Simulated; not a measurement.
# BP3: one candidate structure

Aim: relax BP3 from this start, anti-Na3As type (P6_3/mmc, No. 194), and see where it ends.


Program: an electronic-structure code. Level of theory: DFT PBE, scalar-relativistic, plane waves, PAW. These are calculated values, not measurements.

## (1) The starting structure

Symmetry: P6_3/mmc, No. 194, hexagonal system. Conventional cell: a = 4.464 Å, b = 4.464 Å, c = 7.799 Å, α = 90.00°, β = 90.00°, γ = 120.00°. Around B (site symmetry -6m2) lie 11 P at 2.58 to 2.89 Å. P (site symmetry -6m2) has 3 B at 2.58 Å and 6 P at 2.89 Å as nearest neighbours. Around P (site symmetry 3m) lie 4 B at 2.60 to 2.89 Å and 7 P at 2.60 to 2.89 Å.

Coordinates:

```
CELL_PARAMETERS angstrom
4.46439 0.00000 0.00000
-2.23219 3.86627 0.00000
0.00000 0.00000 7.79940
ATOMIC_POSITIONS crystal
B 0.33333 0.66667 0.25000
B 0.66667 0.33333 0.75000
P 0.00000 0.00000 0.25000
P 0.00000 0.00000 0.75000
P 0.33333 0.66667 0.58330
P 0.66667 0.33333 0.08330
P 0.33333 0.66667 0.91670
P 0.66667 0.33333 0.41670
```

## (2) A first look at the start

The input, input.yaml:

```yaml
crystal:
  lattice:
    - [4.4643890052, 0.0, 0.0]
    - [-2.2321945026, 3.8662742909, 0.0]
    - [0.0, 0.0, 7.7993978273]
  atoms:
    - { symbol: B, position: [0.3333333333, 0.6666666667, 0.25] }
    - { symbol: B, position: [0.6666666667, 0.3333333333, 0.75] }
    - { symbol: P, position: [0.0, 0.0, 0.25] }
    - { symbol: P, position: [0.0, 0.0, 0.75] }
    - { symbol: P, position: [0.3333333333, 0.6666666667, 0.5833] }
    - { symbol: P, position: [0.6666666667, 0.3333333333, 0.0833] }
    - { symbol: P, position: [0.3333333333, 0.6666666667, 0.9167] }
    - { symbol: P, position: [0.6666666667, 0.3333333333, 0.4167] }
basis:
  ecutwfc: 420
kpoints:
  mp_grid: { grid: [6, 6, 4] }
hamiltonian:
  xc: pbe
scf:
  occupations: { method: gaussian, width: 0.1 }
  lower_state_search: "off"
output:
  forces: true
  stress: true
  eigenvalues: true
```

Command:

```
$ dft run input.yaml --threads 1 --pin off --max-ram 2560MiB --backend cpu --events-out ev --progress --plain --runs-dir out
```

Output (excerpt; [...] marks lines left out):

```text
Warning: RAYON_NUM_THREADS=1 ignored (pool sized by the plan → 1); use --threads N
[...]
Pseudopotentials: kind: paw
Pseudopotential: B, paw, valence charge 3, recommended cutoff 420 eV (normal), B.paw
Pseudopotential: P, paw, valence charge 5, recommended cutoff 420 eV (normal), P.paw
Functional definition: PBE
[...]
Crystal: 8 atoms, lattice volume = 134.622 Å³
Basis set: ecut = 420 eV, 2637 PW (Γ), exchange–correlation on 60×60×108 points (8 copies of the dense FFT grid, shifted against one another)
Bands: 26, of which v1, the nominal top of the filled ones, is band 18 counted from 1 (17 counted from 0)
Symmetry: 24 space group operations
Space group: P63/mmc (ITA 194), of the structure as read, at distance tolerance 5.1e-5 Å
[...]
Fermi energy:    7.093700 eV
[...]
--- Forces (eV/Å), atoms counted from 1 ---
  atom   1  B     -0.00000000    -0.00000000     0.00000000
  atom   2  B      0.00000000     0.00000000     0.00000000
  atom   3  P     -0.00000000     0.00000000     0.00000000
  atom   4  P      0.00000000    -0.00000000     0.00000000
  atom   5  P     -0.00000000    -0.00000000    -0.07906566
  atom   6  P     -0.00000000     0.00000000    -0.07906566
  atom   7  P      0.00000000    -0.00000000     0.07906566
  atom   8  P     -0.00000000     0.00000000     0.07906566
[...]
--- Stress (GPa, compression-positive) ---
      -15.818658       0.000000       0.000000
        0.000000     -15.818658       0.000000
        0.000000       0.000000     -16.741793
  P = ⅓ Tr σ = -16.1264 GPa (-161.264 kbar)
--- Band table (eV; the first three rows and the last of 21) ---
[... band rows left out ...]
[...]
```

It took 2.5 s on 1 thread of Intel Xeon 6975P-C (Granite Rapids), shared host; peak memory 0.41 GiB.

Read-out: pressure -16.1 GPa, largest force 0.08 eV/Å, gap on this mesh none (metal). Stress or forces are large, so a loose relaxation on a coarse mesh comes first.

## (3) A loose first relaxation

input.yaml: that of step 2 with these lines changed.

```diff
@@ -17,3 +17,3 @@
 kpoints:
-  mp_grid: { grid: [6, 6, 4] }
+  mp_grid: { grid: [6, 6, 2] }
 hamiltonian:
@@ -27 +27,6 @@
   eigenvalues: true
+relax:
+  adjacent_minimum: "off"
+  f_tol: 0.04
+  max_steps: 70
+  cell: { stress_tol: 0.4 }
```

Command:

```
$ dft run input.yaml --threads 1 --pin off --max-ram 2560MiB --backend cpu --events-out ev --progress --plain --runs-dir out
```

Output:

```text
Warning: RAYON_NUM_THREADS=1 ignored (pool sized by the plan → 1); use --threads N
Engine: dft, x86_64-unknown-linux-gnu
Pseudopotentials: kind: paw
Pseudopotential: B, paw, valence charge 3, recommended cutoff 420 eV (normal), B.paw
Pseudopotential: P, paw, valence charge 5, recommended cutoff 420 eV (normal), P.paw
Functional definition: PBE
  parameter kappa = 0.804
  parameter beta = 0.06672455060314922
  exchange = pbe_x(kappa = kappa, mu = beta*pi^2/3)
  correlation = pbe_c(beta = beta)
Crystal: 8 atoms, lattice volume = 134.622 Å³
Basis set: ecut = 420 eV, 2637 PW (Γ), exchange–correlation on 60×60×108 points (8 copies of the dense FFT grid, shifted against one another)
Bands: 26, of which v1, the nominal top of the filled ones, is band 18 counted from 1 (17 counted from 0)
Symmetry: 24 space group operations
Space group: P63/mmc (ITA 194), of the structure as read, at distance tolerance 5.1e-5 Å
k-points: 14 of 72
Non-local potential: B, projectors of the file, l = 0: 2, l = 1: 2, l = 2: 1
Non-local potential: P, projectors of the file, l = 0: 2, l = 1: 2, l = 2: 2
PAW form: soft (Blöchl's): semilocal exchange-correlation on the pseudo side does not see the compensation charge
PAW one-centre angular grid: B, 110 points (default); XC on 64 Gauss nodes
PAW one-centre angular grid: P, 110 points (default); XC on 64 Gauss nodes
Initial density: superposition of atomic densities (neutral atoms: chi_scale 0, normalization atom), corrected by the library's trained network
Initial wavefunctions: pseudopotential atomic-orbital guess
Functional: x = pbe(κ = 0.804, μ = 0.2195149727645171), c = pbe(β = 0.06672455060314922)
SCF iter   1: F=—  HF=-4835.091407 eV  |F-HF|=—  |Δ(HF+E_count)|=         —  Δρ=2.91e-3  dr2=2.30e-2  ethr=1.77e-3  ⟨swp⟩=7.0  Hψ=2005  notcnv=0
preconditioner: auto → Kerker (q_TF=auto, 2.190 Å⁻¹)  [metal: Δε(μ)=0.037 eV  Ē_g=7.214 eV  σ=0.100 eV  W_gap=0.20  n_scr=22 (ndim 8)  ℏωp=19.2 eV  f_vac=0.000  D(μ)=5.00/eV (n_scr^D=36)]
SCF iter   2: F=—  HF=-4835.088409 eV  |F-HF|=—  |Δ(HF+E_count)|=   3.00e-3  Δρ=1.23e-3  dr2=2.31e-3  ethr=6.38e-5  ⟨swp⟩=1.9  Hψ=629  notcnv=0
SCF iter   3: F=—  HF=-4835.088641 eV  |F-HF|=—  |Δ(HF+E_count)|=   2.32e-4  Δρ=4.73e-4  dr2=2.52e-4  ethr=6.42e-6  ⟨swp⟩=2.3  Hψ=479  notcnv=0
SCF iter   4: F=—  HF=-4835.088709 eV  |F-HF|=—  |Δ(HF+E_count)|=   6.81e-5  Δρ=6.83e-5  dr2=8.90e-6  ethr=7.01e-7  ⟨swp⟩=2.6  Hψ=603  notcnv=0
SCF iter   5: F=—  HF=-4835.088758 eV  |F-HF|=—  |Δ(HF+E_count)|=   4.93e-5  Δρ=2.46e-5  dr2=1.15e-6  ethr=2.47e-8  ⟨swp⟩=2.6  Hψ=557  notcnv=0
SCF iter   6: F=—  HF=-4835.088759 eV  |F-HF|=—  |Δ(HF+E_count)|=   3.76e-7  Δρ=6.40e-6  dr2=1.13e-7  ethr=3.21e-9  ⟨swp⟩=2.2  Hψ=556  notcnv=0
SCF iter   7: F=-4835.088759 eV  HF=-4835.088759 eV  |F-HF|=1.73e-9  |Δ(HF+E_count)|=   4.51e-9  Δρ=1.74e-6  dr2=6.78e-9  ethr=2.78e-10  ⟨swp⟩=8.9  Hψ=1712  notcnv=0
SCF 1 converged in 7 iterations: F = -4835.088759 eV  dr2 = 6.78e-9
relax step   1: F+E_penalty+E_count = -4835.08875887 eV  Δ(F+E_penalty+E_count) = +0.000e0 eV  max|allowed force component| = 1.790e-1 eV/Å  Δτ_max = 0.0000 Å  P = -16.412 GPa  Ω = 134.622 Å³  (7 SCF iters, dr2 threshold 1.00e-7 eV, accepted)
[... from here on, the SCF cycles and remarks between the steps are left out, and one step in 2 is shown ...]
relax step   2: F+E_penalty+E_count = -4836.80311884 eV  Δ(F+E_penalty+E_count) = -1.714e0 eV  max|allowed force component| = 7.843e-1 eV/Å  Δτ_max = 0.0302 Å  P = -11.503 GPa  Ω = 116.188 Å³  energy of the carried Pulay correction = +4.579e-3 eV  (6 SCF iters, dr2 threshold 8.00e-7 eV, accepted)
relax step   4: F+E_penalty+E_count = -4838.12313489 eV  Δ(F+E_penalty+E_count) = -3.442e-1 eV  max|allowed force component| = 6.676e-1 eV/Å  Δτ_max = 0.1251 Å  P = +7.895 GPa  Ω = 95.504 Å³  energy of the carried Pulay correction = +1.059e-2 eV  (6 SCF iters, dr2 threshold 8.00e-7 eV, accepted)
relax step   6: F+E_penalty+E_count = -4838.93500184 eV  Δ(F+E_penalty+E_count) = -3.724e-1 eV  max|allowed force component| = 5.253e-1 eV/Å  Δτ_max = 0.1041 Å  P = +9.501 GPa  Ω = 100.686 Å³  energy of the carried Pulay correction = +8.988e-3 eV  (6 SCF iters, dr2 threshold 8.00e-7 eV, accepted)
relax step   8: F+E_penalty+E_count = -4840.48473404 eV  Δ(F+E_penalty+E_count) = -7.303e-1 eV  max|allowed force component| = 4.517e-2 eV/Å  Δτ_max = 0.1363 Å  P = +2.268 GPa  Ω = 113.214 Å³  energy of the carried Pulay correction = +5.382e-3 eV  (6 SCF iters, dr2 threshold 8.00e-7 eV, accepted)
relax step  10: F+E_penalty+E_count = -4841.64525804 eV  Δ(F+E_penalty+E_count) = -5.761e-1 eV  max|allowed force component| = 2.257e-1 eV/Å  Δτ_max = 0.1073 Å  P = +0.632 GPa  Ω = 115.621 Å³  energy of the carried Pulay correction = +4.731e-3 eV  (6 SCF iters, dr2 threshold 8.00e-7 eV, accepted)
relax step  12: F+E_penalty+E_count = -4841.91185233 eV  Δ(F+E_penalty+E_count) = -3.926e-2 eV  max|allowed force component| = 7.590e-2 eV/Å  Δτ_max = 0.0323 Å  P = -0.561 GPa  Ω = 116.254 Å³  energy of the carried Pulay correction = +4.561e-3 eV  (6 SCF iters, dr2 threshold 8.00e-7 eV, accepted)
relax step  14: F+E_penalty+E_count = -4842.13213356 eV  Δ(F+E_penalty+E_count) = -1.658e-1 eV  max|allowed force component| = 2.028e-1 eV/Å  Δτ_max = 0.0257 Å  P = +0.141 GPa  Ω = 114.747 Å³  energy of the carried Pulay correction = +4.966e-3 eV  (6 SCF iters, dr2 threshold 8.00e-7 eV, accepted)
relax step  16: F+E_penalty+E_count = -4843.08350240 eV  Δ(F+E_penalty+E_count) = -5.055e-1 eV  max|allowed force component| = 4.794e-1 eV/Å  Δτ_max = 0.0042 Å  P = +2.196 GPa  Ω = 110.587 Å³  energy of the carried Pulay correction = +6.107e-3 eV  (6 SCF iters, dr2 threshold 8.00e-7 eV, accepted)
relax step  18: F+E_penalty+E_count = -4843.50771659 eV  Δ(F+E_penalty+E_count) = -1.640e-1 eV  max|allowed force component| = 1.737e-1 eV/Å  Δτ_max = 0.0204 Å  P = +0.943 GPa  Ω = 112.027 Å³  energy of the carried Pulay correction = +5.708e-3 eV  (6 SCF iters, dr2 threshold 8.00e-7 eV, accepted)
relax step  20: F+E_penalty+E_count = -4843.52690242 eV  Δ(F+E_penalty+E_count) = -6.638e-3 eV  max|allowed force component| = 1.570e-2 eV/Å  Δτ_max = 0.0067 Å  P = -0.052 GPa  Ω = 113.110 Å³  energy of the carried Pulay correction = +5.410e-3 eV  (6 SCF iters, dr2 threshold 8.00e-7 eV, accepted)
relax step  22: F+E_penalty+E_count = -4844.31445141 eV  Δ(F+E_penalty+E_count) = -1.803e-1 eV  max|allowed force component| = 9.556e-2 eV/Å  Δτ_max = 0.0042 Å  P = +1.457 GPa  Ω = 115.895 Å³  energy of the carried Pulay correction = -9.387e-4 eV  (5 SCF iters, dr2 threshold 8.00e-7 eV, accepted)
relax step  24: F+E_penalty+E_count = -4844.53074420 eV  Δ(F+E_penalty+E_count) = -9.704e-2 eV  max|allowed force component| = 5.866e-2 eV/Å  Δτ_max = 0.0080 Å  P = +1.333 GPa  Ω = 120.680 Å³  energy of the carried Pulay correction = -2.426e-3 eV  (5 SCF iters, dr2 threshold 8.00e-7 eV, accepted)
relax step  26: F+E_penalty+E_count = -4844.70252973 eV  Δ(F+E_penalty+E_count) = -9.283e-2 eV  max|allowed force component| = 3.593e-2 eV/Å  Δτ_max = 0.0016 Å  P = +1.319 GPa  Ω = 125.586 Å³  energy of the carried Pulay correction = -3.877e-3 eV  (6 SCF iters, dr2 threshold 8.00e-7 eV, accepted)
relax step  28: F+E_penalty+E_count = -4844.87842227 eV  Δ(F+E_penalty+E_count) = -8.319e-2 eV  max|allowed force component| = 4.470e-1 eV/Å  Δτ_max = 0.0240 Å  P = +0.640 GPa  Ω = 132.796 Å³  energy of the carried Pulay correction = -6.057e-3 eV  (6 SCF iters, dr2 threshold 8.00e-7 eV, accepted)
relax step  30: F+E_penalty+E_count = -4845.06380021 eV  Δ(F+E_penalty+E_count) = -8.081e-2 eV  max|allowed force component| = 1.224e-1 eV/Å  Δτ_max = 0.0090 Å  P = +1.321 GPa  Ω = 136.841 Å³  energy of the carried Pulay correction = -7.013e-3 eV  (6 SCF iters, dr2 threshold 8.00e-7 eV, accepted)
relax step  32: F+E_penalty+E_count = -4845.15776908 eV  Δ(F+E_penalty+E_count) = -3.763e-2 eV  max|allowed force component| = 4.950e-3 eV/Å  Δτ_max = 0.0075 Å  P = +0.350 GPa  Ω = 142.879 Å³  energy of the carried Pulay correction = -8.564e-3 eV  (6 SCF iters, dr2 threshold 8.00e-7 eV, accepted)
relax step  34: F+E_penalty+E_count = -4845.56214657 eV  Δ(F+E_penalty+E_count) = -4.002e-1 eV  max|allowed force component| = 2.110e-2 eV/Å  Δτ_max = 0.0000 Å  P = +1.898 GPa  Ω = 144.809 Å³  stress off target by 4.79e0 GPa  SCF on the basis re-selected at this cell (its energy is not comparable with the rows above)  (6 SCF iters)
relax step  36: F+E_penalty+E_count = -4845.72547426 eV  Δ(F+E_penalty+E_count) = -7.110e-2 eV  max|allowed force component| = 1.228e-2 eV/Å  Δτ_max = 0.0064 Å  P = +1.175 GPa  Ω = 151.658 Å³  energy of the carried Pulay correction = -2.477e-3 eV  (6 SCF iters, dr2 threshold 8.00e-7 eV, accepted)
relax step  38: F+E_penalty+E_count = -4845.81608038 eV  Δ(F+E_penalty+E_count) = -3.751e-2 eV  max|allowed force component| = 4.429e-3 eV/Å  Δτ_max = 0.0060 Å  P = +0.565 GPa  Ω = 158.795 Å³  energy of the carried Pulay correction = -6.553e-3 eV  (6 SCF iters, dr2 threshold 8.00e-7 eV, accepted)
relax step  40: F+E_penalty+E_count = -4845.85297993 eV  Δ(F+E_penalty+E_count) = -1.769e-2 eV  max|allowed force component| = 1.002e-2 eV/Å  Δτ_max = 0.0015 Å  P = +0.252 GPa  Ω = 165.586 Å³  energy of the carried Pulay correction = -1.115e-2 eV  (5 SCF iters, dr2 threshold 8.00e-7 eV, accepted)
relax step  42: F+E_penalty+E_count = -4845.89650694 eV  Δ(F+E_penalty+E_count) = -4.058e-2 eV  max|allowed force component| = 1.434e-2 eV/Å  Δτ_max = 0.0000 Å  P = +0.318 GPa  Ω = 168.807 Å³  stress off target by 6.87e-1 GPa  SCF on the basis re-selected at this cell (its energy is not comparable with the rows above)  (5 SCF iters)
relax step  44: F+E_penalty+E_count = -4845.91398264 eV  Δ(F+E_penalty+E_count) = -6.655e-3 eV  max|allowed force component| = 1.398e-2 eV/Å  Δτ_max = 0.0050 Å  P = +0.127 GPa  Ω = 175.829 Å³  energy of the carried Pulay correction = -2.231e-3 eV  (5 SCF iters, dr2 threshold 5.86e-7 eV, accepted)
relax step  46: F+E_penalty+E_count = -4845.91743955 eV  Δ(F+E_penalty+E_count) = -2.381e-4 eV  max|allowed force component| = 1.439e-2 eV/Å  Δτ_max = 0.0047 Å  P = +0.028 GPa  Ω = 182.782 Å³  energy of the carried Pulay correction = -5.456e-3 eV  (6 SCF iters, accepted)
relax step  48: F+E_penalty+E_count = -4845.92650186 eV  Δ(F+E_penalty+E_count) = -9.493e-3 eV  max|allowed force component| = 2.266e-3 eV/Å  Δτ_max = 0.0000 Å  P = +0.026 GPa  Ω = 183.771 Å³  stress off target by 1.03e-1 GPa  SCF on the basis re-selected at this cell (its energy is not comparable with the rows above)  (4 SCF iters)
[... 1 line left out ...]
SCF converged after 4 iterations
Free energy (F): -4845.926502 eV
Harris-Foulkes:  -4845.926502 eV  (|F-HF|=4.54e-9)
Internal energy: -4845.926502 eV  (E = F + TS)
E sigma→0 (E₀):  -4845.926502 eV
Fermi energy:    3.976144 eV
--- Per-component energies (eV) ---
  E_band       = -90.795441
  E_kinetic    = 514.119585
  E_local      = -1043.818047  (includes V_loc(G=0)·N_el)
  E_nonlocal   = 227.648730
  E_hartree    = 348.943644
  E_xc         = -429.795110
  E_vxc        = -435.919260  (∫ρ·V_xc dr)
  E_paw        = -3573.444120  (= ΣΔE_a)
  E_vpaw       = -50.714369  (= ΣTr[D̂ρ^β])
  E_aug_tail   = 0.000014  (compensation charges beyond the density's cutoff)
  E_ewald      = -889.581198
  E_smearing   = -0.000000  (= −TS)
  E_closure    = 0.000000  (closes the sum)
  Σ components = -4845.926502   (vs F -4845.926502, Δ=0.00e0)
--- Forces (eV/Å), atoms counted from 1 ---
  atom   1  B      0.00000000     0.00000000     0.00000000
  atom   2  B     -0.00000000    -0.00000000    -0.00000000
  atom   3  P      0.00000000     0.00000000     0.00000000
  atom   4  P     -0.00000000    -0.00000000    -0.00000000
  atom   5  P     -0.00000000    -0.00000000     0.00226554
  atom   6  P      0.00000000     0.00000000     0.00226554
  atom   7  P      0.00000000    -0.00000000    -0.00226554
  atom   8  P     -0.00000000     0.00000000    -0.00226554
  max |Σ_I F_I| component: 1.11e-16 eV/Å
--- Stress (GPa, compression-positive) ---
       -0.012801      -0.000000       0.000000
       -0.000000      -0.012801       0.000000
        0.000000       0.000000       0.102608
  P = ⅓ Tr σ = 0.0257 GPa (0.257 kbar)
--- Band table (eV; the first three rows and the last of 14) ---
  k-point 0: bands = ["-11.6571", "-11.6570", "-10.0183", "-10.0179", "-3.8929", "-3.8828", "-0.5634", "-0.4868", "1.8548", "1.8548", "1.8548", "1.8548", "2.0632", "2.2383", "2.6552", "2.6552", "2.6552", "2.6552", "6.6837", "6.6837", "6.6838", "6.6838", "6.7171", "6.7739", "7.5208", "8.1119"]
  k-point 1: bands = ["-11.6570", "-11.6570", "-10.0181", "-10.0181", "-3.8879", "-3.8879", "-0.5259", "-0.5259", "1.8548", "1.8548", "1.8548", "1.8548", "2.1501", "2.1501", "2.6552", "2.6552", "2.6552", "2.6552", "6.6837", "6.6837", "6.6837", "6.6837", "6.7517", "6.7517", "7.8288", "7.8288"]
  k-point 2: bands = ["-11.1986", "-11.1985", "-9.6078", "-9.6074", "-3.5988", "-3.5904", "-0.1177", "-0.0819", "0.0666", "0.0683", "0.0908", "0.1301", "1.1964", "1.1964", "1.8325", "1.8325", "2.3274", "2.4812", "5.6711", "5.6854", "7.4129", "7.4342", "7.6696", "7.6698", "7.9950", "8.4259"]
  k-point 13: bands = ["-7.0239", "-7.0239", "-7.0238", "-7.0238", "-6.6841", "-6.6841", "-4.3296", "-4.3296", "-2.8124", "-2.8124", "-2.6210", "-2.6210", "0.8785", "0.8785", "0.8838", "0.8838", "3.5072", "3.5072", "4.4404", "4.4404", "4.7471", "4.7471", "8.0895", "8.0895", "8.1936", "8.1936"]
--- Relaxed structure (44 steps of the walk, 44 accepted, 4 SCFs on fresh bases) ---
  F+E_penalty+E_count = -4845.92650186 eV   max|allowed force component| = 2.266e-3 eV/Å   (the final SCF, on the basis selected at the relaxed cell)
  cell:  # Å, volume = 183.7710 Å³
    - [3.2402000221977763, 1.092865065410475e-33, 0.0]
    - [-1.6201000110988881, 2.806095532566176, 0.0]
    - [0.0, 0.0, 20.211694740511224]
  atoms:
    - { symbol: B, position: [0.33333333333333326, 0.6666666666666665, 0.25] }
    - { symbol: B, position: [0.6666666666666665, 0.33333333333333326, 0.75] }
    - { symbol: P, position: [-2.610084466850898e-32, -2.6796596969337996e-32, 0.25] }
    - { symbol: P, position: [2.2102133321549011e-32, 1.2132722015744195e-32, 0.75] }
    - { symbol: P, position: [0.33333333333333326, 0.6666666666666665, 0.46913581563501594] }
    - { symbol: P, position: [0.6666666666666665, 0.33333333333333326, -0.030864184364984275] }
    - { symbol: P, position: [0.33333333333333326, 0.6666666666666665, 1.0308641843649842] }
    - { symbol: P, position: [0.6666666666666665, 0.33333333333333326, 0.5308641843649843] }
```

It took 100 s on 1 thread of Intel Xeon 6975P-C (Granite Rapids), shared host; peak memory 0.46 GiB.

The steps of the relaxation:

| step | E - E(step 1) (eV/cell) | largest force component (eV/Å) | pressure (GPa) | volume (Å³) |
| --- | --- | --- | --- | --- |
| 1 | 0.0000 | 0.1790 | -16.41 | 134.62 |
| 2 | -1.7144 | 0.7843 | -11.50 | 116.19 |
| 3 | -2.6901 | 0.9165 | -2.65 | 102.47 |
| 4 | -3.0344 | 0.6676 | 7.89 | 95.50 |
| 5 | -3.4738 | 0.7815 | 8.35 | 98.32 |
| 6 | -3.8462 | 0.5253 | 9.50 | 100.69 |
| 7 | -4.6657 | 0.7239 | 3.80 | 108.30 |
| 8 | -5.3960 | 0.0452 | 2.27 | 113.21 |
| 9 | -5.9804 | 0.5980 | -0.99 | 115.79 |
| 10 | -6.5565 | 0.2257 | 0.63 | 115.62 |
| 11 | -6.7838 | 0.0378 | 1.17 | 114.26 |
| 12 | -6.8231 | 0.0759 | -0.56 | 116.25 |
| 13 | -6.8776 | 0.2256 | -0.13 | 115.85 |
| 14 | -7.0434 | 0.2028 | 0.14 | 114.75 |
| 15 | -7.4892 | 0.5749 | 1.78 | 112.68 |
| 16 | -7.9947 | 0.4794 | 2.20 | 110.59 |
| 17 | -8.2550 | 0.7550 | 3.58 | 109.63 |
| 18 | -8.4190 | 0.1737 | 0.94 | 112.03 |
| 19 | -8.4315 | 0.2354 | 0.38 | 112.60 |
| 20 | -8.4381 | 0.0157 | -0.05 | 113.11 |
| 21 | -9.0454 | 0.0119 | 2.98 | 113.11 |
| 22 | -9.2257 | 0.0956 | 1.46 | 115.89 |
| 23 | -9.3449 | 0.0103 | 2.59 | 117.07 |
| 24 | -9.4420 | 0.0587 | 1.33 | 120.68 |
| 25 | -9.5209 | 0.1100 | 1.15 | 123.32 |
| 26 | -9.6138 | 0.0359 | 1.32 | 125.59 |
| 27 | -9.7065 | 0.2613 | 1.28 | 128.06 |
| 28 | -9.7897 | 0.4470 | 0.64 | 132.80 |
| 29 | -9.8942 | 0.0753 | 2.32 | 132.92 |
| 30 | -9.9750 | 0.1225 | 1.32 | 136.84 |
| 31 | -10.0314 | 0.0293 | 0.80 | 139.69 |
| 32 | -10.0690 | 0.0050 | 0.35 | 142.88 |
| 33 | -10.0732 | 0.0023 | -0.05 | 144.81 |
| 34 | -10.4734 | 0.0211 | 1.90 | 144.81 |
| 35 | -10.5656 | 0.0101 | 1.49 | 148.23 |
| 36 | -10.6367 | 0.0123 | 1.18 | 151.66 |
| 37 | -10.6898 | 0.0099 | 0.80 | 155.28 |
| 38 | -10.7273 | 0.0044 | 0.56 | 158.80 |
| 39 | -10.7465 | 0.2780 | 0.48 | 162.66 |
| 40 | -10.7642 | 0.0100 | 0.25 | 165.59 |
| 41 | -10.7672 | 0.0140 | 0.09 | 168.81 |
| 42 | -10.8077 | 0.0143 | 0.32 | 168.81 |
| 43 | -10.8186 | 0.0156 | 0.22 | 172.31 |
| 44 | -10.8252 | 0.0140 | 0.13 | 175.83 |
| 45 | -10.8284 | 0.0119 | 0.07 | 179.32 |
| 46 | -10.8287 | 0.0144 | 0.03 | 182.78 |
| 47 | -10.8282 | 0.0022 | 0.01 | 183.77 |
| 48 | -10.8377 | 0.0023 | 0.03 | 183.77 |

Step 1 is the start. Steps 21, 34, 42, 48 each repeat the geometry before them on a plane-wave basis chosen anew, so the energy can jump there without any move.

|  | before | after | change |
| --- | --- | --- | --- |
| a (Å) | 4.464 | 3.240 | -27.4 % |
| b (Å) | 4.464 | 3.240 | -27.4 % |
| c (Å) | 7.799 | 20.212 | +159.1 % |
| volume (Å³/atom) | 16.83 | 22.97 | +36.5 % |
| shortest distance (Å) | 2.578 | 1.871 | -27.4 % |
| space group (0.01 Å) | P6_3/mmc | P6_3/mmc | same |

The end holds layers, chains or molecules that no bond joins, and this functional has no dispersion term, so the space between them comes out too large.

The run keeps the 24 symmetry operations of the start, so it could not have lowered the symmetry.

(Part 1 of 3 ends here.)
